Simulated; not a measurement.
# Bh²⁺ in [Hg] 5f14 6p5.5 6d4 7s1 7p0.5: an all-electron calculation

What are the levels of the bohrium ion Bh2+, how large are its shells, and how does its energy divide?

The numbers are computed with a radial shooting solver on a logarithmic mesh, Libxc functionals (Dirac Kohn-Sham, PBEsol, spin-unpolarised, spherical densities, finite nucleus; open shells fill j = l - 1/2 first), except any that are marked as measured or tabulated.

## Step 1: The system

| Quantity | Value |
| --- | --- |
| element | bohrium (Z = 107) |
| charge | +2 |
| electrons | 105 |
| configuration | [Hg] 5f14 6p5.5 6d4 7s1 7p0.5 |
| nuclear rms radius | 5.9733 fm |

In the logs a row gives level, spin channel, occupation and eigenvalue; Etot, Ekin, Encl (electron-nucleus), Eh (Hartree) and Exc are energies, all in hartree; err is the last residual, it the number of iterations.

## Step 2: The run

The run's settings:

```text
Z 107
configuration [Hg] 5f14 6p5.5 6d4 7s1 7p0.5 6f0 7d0
relativity Dirac
functional pbe_sol,pbe_sol
spin unpolarised
j_filling energy
nucleus finite rms 5.9733 fm
c 137.035999084
```

Output:

```text
1s1/2   1   2.0000       -6218.57432329
2s1/2   1   2.0000       -1236.38810654
2p1/2   1   2.0000       -1201.94731102
2p3/2   1   4.0000        -893.76405756
3s1/2   1   2.0000        -327.23246597
3p1/2   1   2.0000        -310.65236400
3p3/2   1   4.0000        -236.93252826
3d3/2   1   4.0000        -210.88952398
3d5/2   1   6.0000        -197.57758553
4s1/2   1   2.0000         -91.28803866
4p1/2   1   2.0000         -83.31918403
4p3/2   1   4.0000         -62.70942062
4d3/2   1   4.0000         -50.22967209
4d5/2   1   6.0000         -46.74421127
4f5/2   1   6.0000         -30.31506284
4f7/2   1   8.0000         -29.31023023
5s1/2   1   2.0000         -22.93370537
5p1/2   1   2.0000         -19.47590532
5p3/2   1   4.0000         -13.79894701
5d3/2   1   4.0000          -8.75117409
5d5/2   1   6.0000          -7.92895554
5f5/2   1   6.0000          -2.14556030
5f7/2   1   8.0000          -1.99484736
6s1/2   1   2.0000          -4.30482291
6p1/2   1   2.0000          -3.15891513
6p3/2   1   3.5000          -2.12667561
6d3/2   1   4.0000          -0.87969309
6d5/2   1   0.0000          -0.80341485
7s1/2   1   1.0000          -0.86437835
7p1/2   1   0.5000          -0.61774221
7p3/2   1   0.0000          -0.48830367
6f5/2   1   0.0000          -0.17958783
6f7/2   1   0.0000          -0.17860134
7d3/2   1   0.0000          -0.25612820
7d5/2   1   0.0000          -0.24599146
Etot -41781.570122704616
Ekin 56838.52990399476
Encl -113053.62141300947
Eh 15063.933910346415
Exc -630.4125240363132
err 1.1167645158633767e-08
it 15
```

## Step 3: Radial structure

Radial moments (bohr):

```tsv
level	occupation	energy (eV)	<r>	outermost maximum (interpolated)	90 % within	nodes
1s1/2	2	-169216	0.01070	0.00595	0.0202	0
2s1/2	2	-33644	0.04395	0.0378	0.0706	1
2p1/2	2	-32707	0.03455	0.0254	0.0600	0
2p3/2	4	-24321	0.04706	0.0365	0.0767	0
3s1/2	2	-8904.4	0.1157	0.108	0.172	2
3p1/2	2	-8453.3	0.1074	0.0988	0.164	1
3p3/2	4	-6447.3	0.1297	0.120	0.195	1
3d3/2	4	-5738.6	0.1108	0.0914	0.173	0
3d5/2	6	-5376.4	0.1171	0.0969	0.181	0
4s1/2	2	-2484.1	0.2488	0.239	0.357	3
4p1/2	2	-2267.2	0.2446	0.234	0.355	2
4p3/2	4	-1706.4	0.2860	0.274	0.412	2
4d3/2	4	-1366.8	0.2781	0.260	0.411	1
4d5/2	6	-1272.0	0.2894	0.271	0.426	1
4f5/2	6	-824.91	0.2696	0.223	0.412	0
4f7/2	8	-797.57	0.2749	0.227	0.419	0
5s1/2	2	-624.06	0.4972	0.480	0.700	4
5p1/2	2	-529.97	0.5078	0.487	0.721	3
5p3/2	4	-375.49	0.5920	0.564	0.840	3
5d3/2	4	-238.13	0.6344	0.588	0.917	2
5d5/2	6	-215.76	0.6613	0.611	0.956	2
6s1/2	2	-117.14	1.054	0.978	1.49	5
6p1/2	2	-85.958	1.142	1.04	1.63	4
5f5/2	6	-58.384	0.8196	0.681	1.26	1
6p3/2	3.5	-57.870	1.387	1.24	1.99	4
5f7/2	8	-54.283	0.8414	0.695	1.29	1
6d3/2	4	-23.938	1.879	1.56	2.81	3
7s1/2	1	-23.521	2.550	2.29	3.63	6
6d5/2	0	-21.862	1.994	1.65	2.99	3
7p1/2	0.5	-16.810	2.982	2.65	4.29	5
7p3/2	0	-13.287	3.568	3.19	5.11	5
```

Radial density 4πr²ρ:

```tsv
r (bohr)	4πr²ρ (e/bohr)
0.000470	23.03
0.000760	40.70
0.00123	68.28
0.00199	106.8
0.00321	150.7
0.00519	182.0
0.00838	179.1
0.0135	157.8
0.0219	182.3
0.0354	213.7
0.0572	176.9
0.0931	215.9
0.151	150.9
0.243	163.6
0.393	70.03
0.635	59.03
1.03	25.05
1.66	7.608
2.68	1.771
4.33	0.1610
```

Radial Coulomb (F) and exchange (G) integrals, eV:

```tsv
integral	shells	value
F0	7p1/2, 7p1/2	8.218
F2	7p1/2, 7p1/2	4.543
F0	7p1/2, 7s1/2	8.808
G1	7p1/2, 7s1/2	5.902
F0	7p1/2, 6d3/2	9.577
F2	7p1/2, 6d3/2	4.096
G1	7p1/2, 6d3/2	2.937
G3	7p1/2, 6d3/2	2.120
F0	7p1/2, 5f7/2	10.533
F2	7p1/2, 5f7/2	1.898
```

X-ray form factor f at sin θ/λ (1/Å): 0.05: 103.86, 0.15: 96.48, 0.25: 86.76, 0.4: 73.22, 0.6: 59.20, 1: 42.33, 1.5: 30.92.

## Step 4: What came out

```
                        quantity                   value
                    total energy     -41781.5701 hartree
exchange-correlation share of it                  1.51 %
                            −T/E                  1.3604
          highest occupied level       7p1/2, -16.810 eV
    most extended occupied level  7p1/2, <r> = 2.98 bohr
 radius at density 0.001 e/bohr³               4.15 bohr
    maxima of the radial density                       5
```

**Reading.** The radial density shows 5 maxima for 7 occupied principal shells; where shells overlap, one shows as a shoulder or not at all. −T/E is 1.360: with relativity the kinetic term as defined here no longer equals −E. This is not the tabulated ground configuration, so its levels and sizes aren't those of the ground state, and no measured value stands beside it.

Timing: the run behind this needed 0.3 s of wall time on one thread (processor not recorded).
